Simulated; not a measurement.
# LuSe: a line through a two-coordinate scan

One line of a two-coordinate grid on LuSe (Fm-3m, No. 225; 2 atoms in the cell): c/a of the conventional cell is varied, at volume per atom = 20.82 Å³.

Computed with an electronic-structure code (DFT PBEsol, scalar-relativistic, plane waves, PAW, unless a step's input says otherwise).

17 further runs of the same task are left out: 17 set aside as unsound or not needed.

## 1. The starting structure

The structure is cubic, space group Fm-3m (No. 225). Conventional cell: a = 5.552 Å, b = 5.552 Å, c = 5.552 Å, α = 90.00°, β = 90.00°, γ = 90.00°. Lu (site symmetry m-3m) has 6 Se at 2.78 Å as nearest neighbours. Se (site symmetry m-3m) has 6 Lu at 2.78 Å as nearest neighbours.

Coordinates:

```cif
data_structure
_symmetry_space_group_name_H-M 'Fm-3m'
_symmetry_Int_Tables_number 225
_cell_length_a 5.5516
_cell_length_b 5.5516
_cell_length_c 5.5516
_cell_angle_alpha 90.000
_cell_angle_beta 90.000
_cell_angle_gamma 90.000
_cell_volume 171.10
loop_
_atom_site_label
_atom_site_type_symbol
_atom_site_symmetry_multiplicity
_atom_site_Wyckoff_symbol
_atom_site_fract_x
_atom_site_fract_y
_atom_site_fract_z
_atom_site_occupancy
Lu1 Lu 4 b 0.50000 0.00000 0.00000 1
Se1 Se 4 a 0.00000 0.00000 0.00000 1
```

It is the result of an earlier relaxation at this level (volume 21.39 Å³/atom; gap on the mesh: none (metal)).

## 2. The scan

The energy is mapped over volume and the cell's shape.

The axes are (1) volume per atom: 7 values from 19.68 to 23.10 Å³; (2) c/a of the conventional cell: 7 values from 0.923 to 1.083.

Nothing else is relaxed (symmetry fixes all fractional coordinates). Energies count from the relaxed crystal. Points are written as (first, second).

## 3. The run at (20.82 Å³, 0.923)

Contents of input.yaml:

```yaml
crystal:
  lattice:
    - [0.0, 2.8253492964, 2.6077974006]
    - [2.8253492964, 0.0, 2.6077974006]
    - [2.8253492964, 2.8253492964, 0.0]
  atoms:
    - { symbol: Lu, position: [0.5, 0.5, 0.5] }
    - { symbol: Se, position: [0.0, 0.0, 0.0] }
basis:
  ecutwfc: 420
kpoints:
  mp_grid: { grid: [16, 16, 16] }
hamiltonian:
  xc: pbesol
scf:
  occupations: { method: gaussian, width: 0.15 }
output:
  forces: true
  stress: true
  eigenvalues: true
```

Run with:

```
> dft run input.yaml --threads 2 --pin off --max-ram 5120MiB --backend cpu --events-out ev --progress --plain --runs-dir out
```

The log of the run, shortened:

```text
Warning: RAYON_NUM_THREADS=2 ignored (pool sized by the plan → 2); use --threads N
[...]
Pseudopotentials: kind: paw
Pseudopotential: Lu, paw, valence charge 25, recommended cutoff 420 eV (normal), Lu.paw
Pseudopotential: Se, paw, valence charge 16, recommended cutoff 420 eV (normal), Se.paw
Functional definition: PBEsol
[...]
Crystal: 2 atoms, lattice volume = 41.634 Å³
Basis set: ecut = 420 eV, 821 PW (Γ), exchange–correlation on 54×54×54 points (8 copies of the dense FFT grid, shifted against one another)
Bands: 25, of which v1, the nominal top of the filled ones, is band 21 counted from 1 (20 counted from 0)
Symmetry: 16 space group operations
Space group: I4/mmm (ITA 139), of the structure as read, at distance tolerance 3.5e-5 Å
k-points: 349 of 4096
[...]
SCF iter   1: F=—  HF=-20038.780042 eV  |F-HF|=—  |Δ(HF+E_count)|=         —  Δρ=2.42e-3  dr2=2.79e-3  ethr=1.77e-3  ⟨swp⟩=5.2  Hψ=42134  notcnv=0
[...]
SCF iter   7: F=-20038.776095 eV  HF=-20038.776095 eV  |F-HF|=3.23e-8  |Δ(HF+E_count)|=   2.41e-7  Δρ=1.16e-5  dr2=5.16e-8  ethr=2.44e-10  ⟨swp⟩=8.4  Hψ=63872  notcnv=0
[...]
SCF converged after 7 iterations
Free energy (F): -20038.776095 eV
[...]
E sigma→0 (E₀):  -20038.771369 eV
Entropy (-TS):   -0.009452 eV (-4.726 meV/atom)
Fermi energy:    16.763123 eV
[...]
--- Forces (eV/Å), atoms counted from 1 ---
  atom   1  Lu     0.00000000    -0.00000000    -0.00000000
  atom   2  Se     0.00000000    -0.00000000     0.00000000
[...]
--- Stress (GPa, compression-positive) ---
       -2.945814       0.000000      -0.000000
        0.000000      -2.945814      -0.000000
       -0.000000      -0.000000      19.777948
  P = ⅓ Tr σ = 4.6288 GPa (46.288 kbar)
--- Band table (eV; the first three rows and the last of 349) ---
  k-point 0: bands = ["-40.3959", "-32.6174", "-32.6053", "-32.6001", "-32.5875", "-32.5875", "-11.1211", "-11.0899", "-11.0899", "0.7032", "10.6194", "10.6291", "10.6291", "10.7900", "10.8326", "10.8326", "10.8429", "13.8387", "13.8387", "14.1128", "16.2485", "16.2485", "16.6080", [...]
[...]
```

Run time: 12 s. Hardware: 2 threads of Arm Neoverse V1, shared host; peak memory 0.55 GiB.

That is 79 meV/atom from the zero.

## 4. Grid point (20.82 Å³, 0.948)

Changes to input.yaml since step 3:

```diff
@@ -2,5 +2,5 @@
   lattice:
-    - [0.0, 2.8253492964, 2.6077974006]
-    - [2.8253492964, 0.0, 2.6077974006]
-    - [2.8253492964, 2.8253492964, 0.0]
+    - [0.0, 2.8002916686, 2.6546765018]
+    - [2.8002916686, 0.0, 2.6546765018]
+    - [2.8002916686, 2.8002916686, 0.0]
   atoms:
```

Run with:

```
> dft run input.yaml --threads 2 --pin off --max-ram 5120MiB --backend cpu --events-out ev --progress --plain --runs-dir out
```

The log of the run, shortened:

```text
Warning: RAYON_NUM_THREADS=2 ignored (pool sized by the plan → 2); use --threads N
[...]
[... 4 set-up lines as earlier in the session ...]
[...]
Crystal: 2 atoms, lattice volume = 41.634 Å³
Basis set: ecut = 420 eV, 829 PW (Γ), exchange–correlation on 54×54×54 points (8 copies of the dense FFT grid, shifted against one another)
Bands: 25, of which v1, the nominal top of the filled ones, is band 21 counted from 1 (20 counted from 0)
[... 2 set-up lines as earlier in the session ...]
k-points: 349 of 4096
[...]
SCF iter   1: F=—  HF=-20038.865268 eV  |F-HF|=—  |Δ(HF+E_count)|=         —  Δρ=2.43e-3  dr2=2.94e-3  ethr=1.77e-3  ⟨swp⟩=5.2  Hψ=42050  notcnv=0
[...]
SCF iter   7: F=-20038.861543 eV  HF=-20038.861543 eV  |F-HF|=7.40e-9  |Δ(HF+E_count)|=   4.40e-9  Δρ=9.18e-6  dr2=3.40e-8  ethr=2.44e-10  ⟨swp⟩=10.1  Hψ=58664  notcnv=0
[...]
SCF converged after 7 iterations
Free energy (F): -20038.861543 eV
[...]
E sigma→0 (E₀):  -20038.856859 eV
Entropy (-TS):   -0.009369 eV (-4.684 meV/atom)
Fermi energy:    16.775044 eV
[...]
--- Forces (eV/Å), atoms counted from 1 ---
  atom   1  Lu     0.00000000    -0.00000000     0.00000000
  atom   2  Se     0.00000000     0.00000000     0.00000000
[...]
--- Stress (GPa, compression-positive) ---
       -1.254550       0.000000       0.000000
        0.000000      -1.254550       0.000000
        0.000000      -0.000000      13.041101
  P = ⅓ Tr σ = 3.5107 GPa (35.107 kbar)
--- Band table (eV; the first three rows and the last of 349) ---
  k-point 0: bands = ["-40.4004", "-32.6137", "-32.6017", "-32.6007", "-32.5885", "-32.5885", "-11.1093", "-11.0944", "-11.0944", "0.7174", "10.6209", "10.6274", "10.6274", "10.7862", "10.8311", "10.8311", "10.8375", "13.8609", "13.8609", "14.0352", "16.3267", "16.3267", "16.8484", [...]
[...]
```

It took 12 s on 2 threads of Arm Neoverse V1, shared host; peak memory 0.55 GiB.

Energy on the map's scale: 36 meV/atom.

## 5. The run at (20.82 Å³, 0.974)

Changes to input.yaml since step 4:

```diff
@@ -2,5 +2,5 @@
   lattice:
-    - [0.0, 2.8002916686, 2.6546765018]
-    - [2.8002916686, 0.0, 2.6546765018]
-    - [2.8002916686, 2.8002916686, 0.0]
+    - [0.0, 2.7755295726, 2.7022555919]
+    - [2.7755295726, 0.0, 2.7022555919]
+    - [2.7755295726, 2.7755295726, 0.0]
   atoms:
@@ -20 +20,5 @@
   eigenvalues: true
+  write_density: true
+  write_potential: true
+  elf: true
+  volumetric_format: npy
```

Run with:

```
> dft run input.yaml --threads 2 --pin off --max-ram 5120MiB --backend cpu --events-out ev --progress --plain --runs-dir out
```

The log of the run, shortened:

```text
Warning: RAYON_NUM_THREADS=2 ignored (pool sized by the plan → 2); use --threads N
[...]
[... 4 set-up lines as earlier in the session ...]
[...]
Crystal: 2 atoms, lattice volume = 41.634 Å³
Basis set: ecut = 420 eV, 845 PW (Γ), exchange–correlation on 54×54×54 points (8 copies of the dense FFT grid, shifted against one another)
Bands: 25, of which v1, the nominal top of the filled ones, is band 21 counted from 1 (20 counted from 0)
[... 2 set-up lines as earlier in the session ...]
k-points: 349 of 4096
[...]
SCF iter   1: F=—  HF=-20038.913422 eV  |F-HF|=—  |Δ(HF+E_count)|=         —  Δρ=2.41e-3  dr2=2.99e-3  ethr=1.77e-3  ⟨swp⟩=5.1  Hψ=42014  notcnv=0
[...]
SCF iter   7: F=-20038.909753 eV  HF=-20038.909753 eV  |F-HF|=1.59e-9  |Δ(HF+E_count)|=   2.32e-8  Δρ=7.42e-6  dr2=2.21e-8  ethr=2.44e-10  ⟨swp⟩=14.8  Hψ=102409  notcnv=0
[...]
SCF converged after 7 iterations
Free energy (F): -20038.909753 eV
[...]
E sigma→0 (E₀):  -20038.904661 eV
Entropy (-TS):   -0.010183 eV (-5.091 meV/atom)
Fermi energy:    16.777489 eV
[...]
--- Forces (eV/Å), atoms counted from 1 ---
  atom   1  Lu     0.00000000    -0.00000000     0.00000000
  atom   2  Se     0.00000000     0.00000000     0.00000000
[...]
--- Stress (GPa, compression-positive) ---
        0.632706       0.000000       0.000000
        0.000000       0.632706       0.000000
        0.000000       0.000000       7.387773
  P = ⅓ Tr σ = 2.8844 GPa (28.844 kbar)
--- Band table (eV; the first three rows and the last of 349) ---
  k-point 0: bands = ["-40.4034", "-32.6094", "-32.6031", "-32.5955", "-32.5892", "-32.5892", "-11.1026", "-11.0977", "-11.0977", "0.7262", "10.6224", "10.6255", "10.6255", "10.7835", "10.8302", "10.8302", "10.8332", "13.8851", "13.8851", "13.9692", "16.4081", "16.4081", "16.6696", [...]
[...]
```

It took 16 s on 2 threads of Arm Neoverse V1, shared host; peak memory 0.55 GiB.

The maps below are laid out on this run's own conventional cell (a, b, c = 3.925, 3.925, 5.405 Å).

Density in a lattice plane of the grid's cell (edges 3.93 and 5.40 Å, at 0.000 of the third edge), which holds Lu and Se.

Ten even steps from '0' (0.06 e/Å³) to '9' (47.44 e/Å³):
```
531000000000000013
100000000000000000
000000000000000000
000000000000000000
000000000000000000
000000000000000000
000000000000000000
210000000000000001
642000000000000024
973100000000000137
642000000000000024
210000000000000001
000000000000000000
000000000000000000
000000000000000000
000000000000000000
000000000000000000
100000000000000000
531000000000000013
962000000000000026
```
Columns run along the first of these edges and rows up along the second, over one cell in 18 and 20 even steps from the bottom left corner. Atoms in the plane (fractional): Lu at (0.00, 0.50), Se at (0.00, 0.00).

ELF in the same plane.

Ten even steps from ' ' (0.08) to '@' (0.86):
```
::--**%%%%%%**--......--**%%%%%%**--
**##%%%%%%##++--......--++##%%%%%%##
@@@@%%%%##**==::..  ..::==**##%%%%@@
######**++==::..      ..::==++**####
::::::::::....          ....::::::::
....                              ..
****==::                      ::==**
@@@@%%**::        ..        ::**%%@@
@@@@@@%%++..      ..      ..++%%@@@@
@@@@@@@@++..      ..      ..++@@@@@@
@@@@@@%%++..      ..      ..++%%@@@@
@@@@%%**::        ..        ::**%%@@
****==::                      ::==**
....                              ..
::::::::::....          ....::::::::
######**++==::..      ..::==++**####
@@@@%%%%##**==::..  ..::==**##%%%%@@
**##%%%%%%##++--......--++##%%%%%%##
::--**%%%%%%**--......--**%%%%%%**--
  ..==##%%%%**==......==**%%%%##==..
```
Columns run along the first of these edges and rows up along the second, over one cell in 18 and 20 even steps from the bottom left corner. Atoms in the plane (fractional): Lu at (0.00, 0.50), Se at (0.00, 0.00).

Both are smooth fields of the valence electrons: close to the nuclei they are not physical.

The highest ELF values outside the cores: 0.79 in the shell around Se, 0.8 Å from Se.

On the map this point reads 12 meV/atom.

## 6. The run at (20.82 Å³, 1.027)

Contents of input.yaml:

```yaml
crystal:
  lattice:
    - [0.0, 2.726476786, 2.8003643069]
    - [2.726476786, 0.0, 2.8003643069]
    - [2.726476786, 2.726476786, 0.0]
  atoms:
    - { symbol: Lu, position: [0.5, 0.5, 0.5] }
    - { symbol: Se, position: [0.0, 0.0, 0.0] }
basis:
  ecutwfc: 420
kpoints:
  mp_grid: { grid: [16, 16, 16] }
hamiltonian:
  xc: pbesol
scf:
  occupations: { method: gaussian, width: 0.15 }
output:
  forces: true
  stress: true
  eigenvalues: true
```

Run with:

```
> dft run input.yaml --threads 2 --pin off --max-ram 5120MiB --backend cpu --events-out ev --progress --plain --runs-dir out
```

The log of the run, shortened:

```text
Warning: RAYON_NUM_THREADS=2 ignored (pool sized by the plan → 2); use --threads N
[...]
[... 4 set-up lines as earlier in the session ...]
[...]
Crystal: 2 atoms, lattice volume = 41.634 Å³
Basis set: ecut = 420 eV, 837 PW (Γ), exchange–correlation on 54×54×54 points (8 copies of the dense FFT grid, shifted against one another)
Bands: 25, of which v1, the nominal top of the filled ones, is band 21 counted from 1 (20 counted from 0)
[... 2 set-up lines as earlier in the session ...]
k-points: 349 of 4096
[...]
SCF iter   1: F=—  HF=-20038.914158 eV  |F-HF|=—  |Δ(HF+E_count)|=         —  Δρ=2.42e-3  dr2=3.00e-3  ethr=1.77e-3  ⟨swp⟩=5.1  Hψ=42037  notcnv=0
[...]
SCF iter   7: F=-20038.910481 eV  HF=-20038.910481 eV  |F-HF|=6.88e-10  |Δ(HF+E_count)|=   4.65e-8  Δρ=6.53e-6  dr2=1.95e-8  ethr=2.44e-10  ⟨swp⟩=9.8  Hψ=58978  notcnv=0
[...]
SCF converged after 7 iterations
Free energy (F): -20038.910481 eV
[...]
E sigma→0 (E₀):  -20038.905249 eV
Entropy (-TS):   -0.010465 eV (-5.232 meV/atom)
Fermi energy:    16.778481 eV
[...]
--- Forces (eV/Å), atoms counted from 1 ---
  atom   1  Lu     0.00000000     0.00000000    -0.00000000
  atom   2  Se    -0.00000000     0.00000000    -0.00000000
[...]
--- Stress (GPa, compression-positive) ---
        4.971966       0.000000       0.000000
        0.000000       4.971966      -0.000000
        0.000000       0.000000      -1.304341
  P = ⅓ Tr σ = 2.8799 GPa (28.799 kbar)
--- Band table (eV; the first three rows and the last of 349) ---
  k-point 0: bands = ["-40.4033", "-32.6093", "-32.6031", "-32.5934", "-32.5934", "-32.5872", "-11.0995", "-11.0995", "-11.0987", "0.7262", "10.6236", "10.6236", "10.6266", "10.7836", "10.8296", "10.8321", "10.8321", "13.8599", "13.9394", "13.9394", "16.3207", "16.5825", "16.5825", [...]
[...]
```

Run time: 12 s. Hardware: 2 threads of Arm Neoverse V1, shared host; peak memory 0.55 GiB.

That is 12 meV/atom from the zero.

## 7. Point (20.82 Å³, 1.055)

Changes to input.yaml since step 6:

```diff
@@ -2,5 +2,5 @@
   lattice:
-    - [0.0, 2.726476786, 2.8003643069]
-    - [2.726476786, 0.0, 2.8003643069]
-    - [2.726476786, 2.726476786, 0.0]
+    - [0.0, 2.7023127893, 2.8506697614]
+    - [2.7023127893, 0.0, 2.8506697614]
+    - [2.7023127893, 2.7023127893, 0.0]
   atoms:
```

Run with:

```
> dft run input.yaml --threads 2 --pin off --max-ram 5120MiB --backend cpu --events-out ev --progress --plain --runs-dir out
```

The log of the run, shortened:

```text
Warning: RAYON_NUM_THREADS=2 ignored (pool sized by the plan → 2); use --threads N
[...]
[... 4 set-up lines as earlier in the session ...]
[...]
Crystal: 2 atoms, lattice volume = 41.634 Å³
Basis set: ecut = 420 eV, 805 PW (Γ), exchange–correlation on 54×54×54 points (8 copies of the dense FFT grid, shifted against one another)
Bands: 25, of which v1, the nominal top of the filled ones, is band 21 counted from 1 (20 counted from 0)
[... 2 set-up lines as earlier in the session ...]
k-points: 349 of 4096
[...]
SCF iter   1: F=—  HF=-20038.871651 eV  |F-HF|=—  |Δ(HF+E_count)|=         —  Δρ=2.43e-3  dr2=2.99e-3  ethr=1.77e-3  ⟨swp⟩=5.2  Hψ=42082  notcnv=0
[...]
SCF iter   7: F=-20038.867943 eV  HF=-20038.867943 eV  |F-HF|=3.42e-9  |Δ(HF+E_count)|=   4.23e-8  Δρ=6.77e-6  dr2=2.22e-8  ethr=2.44e-10  ⟨swp⟩=9.6  Hψ=57963  notcnv=0
[...]
SCF converged after 7 iterations
Free energy (F): -20038.867943 eV
[...]
E sigma→0 (E₀):  -20038.862594 eV
Entropy (-TS):   -0.010697 eV (-5.349 meV/atom)
Fermi energy:    16.781469 eV
[...]
--- Forces (eV/Å), atoms counted from 1 ---
  atom   1  Lu     0.00000000     0.00000000    -0.00000000
  atom   2  Se     0.00000000     0.00000000    -0.00000000
[...]
--- Stress (GPa, compression-positive) ---
        7.473375       0.000000       0.000000
        0.000000       7.473375       0.000000
        0.000000      -0.000000      -4.492413
  P = ⅓ Tr σ = 3.4848 GPa (34.848 kbar)
--- Band table (eV; the first three rows and the last of 349) ---
  k-point 0: bands = ["-40.4001", "-32.6135", "-32.6011", "-32.5964", "-32.5964", "-32.5841", "-11.0989", "-11.0986", "-11.0986", "0.7174", "10.6236", "10.6236", "10.6298", "10.7865", "10.8307", "10.8352", "10.8352", "13.8134", "13.9697", "13.9697", "16.1504", "16.6751", "16.6751", [...]
[...]
```

It took 12 s on 2 threads of Arm Neoverse V1, shared host; peak memory 0.55 GiB.

Energy on the map's scale: 33 meV/atom.

## 8. What came out

| c/a of the conventional cell | step | energy (meV/atom) | slope (meV/atom per unit) | pressure (GPa) |
| --- | --- | --- | --- | --- |
| 0.923 | 3 | 79 | −2133 | 4.63 |
| 0.948 | 4 | 36 | −1306 | 3.51 |
| 0.974 | 5 | 12 | −601 | 2.88 |
| 1.000 | – | 4.7 | 0 | 2.68 |
| 1.027 | 6 | 12 | 529 | 2.88 |
| 1.055 | 7 | 33 | 983 | 3.48 |
| 1.083 | – | 67 | 1328 | 4.53 |

Energies count from the relaxed crystal. Rows without a step come from runs not printed here or follow by symmetry. Slopes come from the forces (and the stress, where the cell changes), not from differences of energies.

Along the line the energy is lowest at 1.000, 4.7 meV/atom from the zero. A fit to energies and slopes at the lowest point and its two neighbours puts the minimum at 0.9999, with a curvature of about 21000 meV/atom per (unit)². The highest point computed, at 0.923, lies 75 meV/atom above the lowest. This is one cut through a surface in two coordinates; the map's lowest point lies off it. Spin-orbit coupling is left out for Lu. The final runs have no spin polarisation, so no magnetic state was tried and one may lie lower.
